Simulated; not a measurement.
# ZnSnP2: the cost of one run

Computed with an electronic-structure code (plane waves, PAW, unless a step's input says otherwise).

**1. The system as given**

Symmetry: P3m1, No. 156, trigonal system. Conventional cell: a = 3.989 Å, b = 3.989 Å, c = 6.586 Å, α = 90.00°, β = 90.00°, γ = 120.00°. Zn (site symmetry 3m) is surrounded by 4 P at 2.36 to 2.49 Å. Around Sn (site symmetry 3m) lie 4 P at 2.46 to 2.57 Å. P (site symmetry 3m) has 1 Zn at 2.49 Å and 3 Sn at 2.57 Å as nearest neighbours. Around P (site symmetry 3m) lie 3 Zn at 2.36 Å and 1 Sn at 2.46 Å.

Structure file:

```
Zn Sn P
1.0
     3.98876    0.00000    0.00000
    -1.99438    3.45436    0.00000
     0.00000    0.00000    6.58603
Zn Sn P
1 1 2
Direct
  0.33333 0.66667 0.97443
  0.66667 0.33333 0.52431
  0.33333 0.66667 0.35279
  0.66667 0.33333 0.89847
```

The cell was relaxed beforehand with r2SCAN; those runs aren't shown. No run includes spin-orbit coupling, which matters for Sn.

**2. HSE06, anion s p, 6×6×4**

input.yaml reads:

```yaml
crystal:
  lattice:
    - [3.9887563959, 0.0, 0.0]
    - [-1.994378198, 3.4543643683, 0.0]
    - [0.0, 0.0, 6.5860305562]
  atoms:
    - { symbol: Zn, position: [0.3333333333, 0.6666666667, -0.0255675245] }
    - { symbol: Sn, position: [0.6666666667, 0.3333333333, 0.5243060152] }
    - { symbol: P, position: [0.3333333333, 0.6666666667, 0.3527932529] }
    - { symbol: P, position: [0.6666666667, 0.3333333333, 0.8984682564] }
kpoints:
  mp_grid: { grid: [6, 6, 4] }
  band_path:
    path:
      - [0.0, 0.0, 0.0]
      - [0.5, 0.0, 0.0]
      - [0.3333333333, 0.3333333333, 0.0]
      - [0.0, 0.0, 0.5]
      - [0.5, 0.0, 0.5]
      - [0.3333333333, 0.3333333333, 0.5]
      - [0.0, 0.0, 0.05]
    npoints: 1
hamiltonian:
  xc: hse06
scf:
  occupations: { method: fermi_dirac, width: 0.02 }
  n_extra_bands: 6
output:
  forces: false
  stress: false
  eigenvalues: true
  wannier:
    kmesh: [6, 6, 4]
    projections: [{ species: P, l: s, shell: 3 }, { species: P, l: p, shell: 3 }]
    minimise: true
    write_hr: true
    conv_tol: 1.0e-08
    max_iter: 3000
  write_density: true
  write_potential: true
  elf: true
  volumetric_format: npy
```

On the command line:

```bash
dft run input.yaml --threads 4 --pin off --max-ram 3686MiB --backend cpu --events-out ev --progress --plain --runs-dir out
```

**Question.** How long does this run take on 4 threads of Arm Neoverse N1, shared host, and how much memory does it need?

About 9.1 min, with a peak of 2.9 GiB.
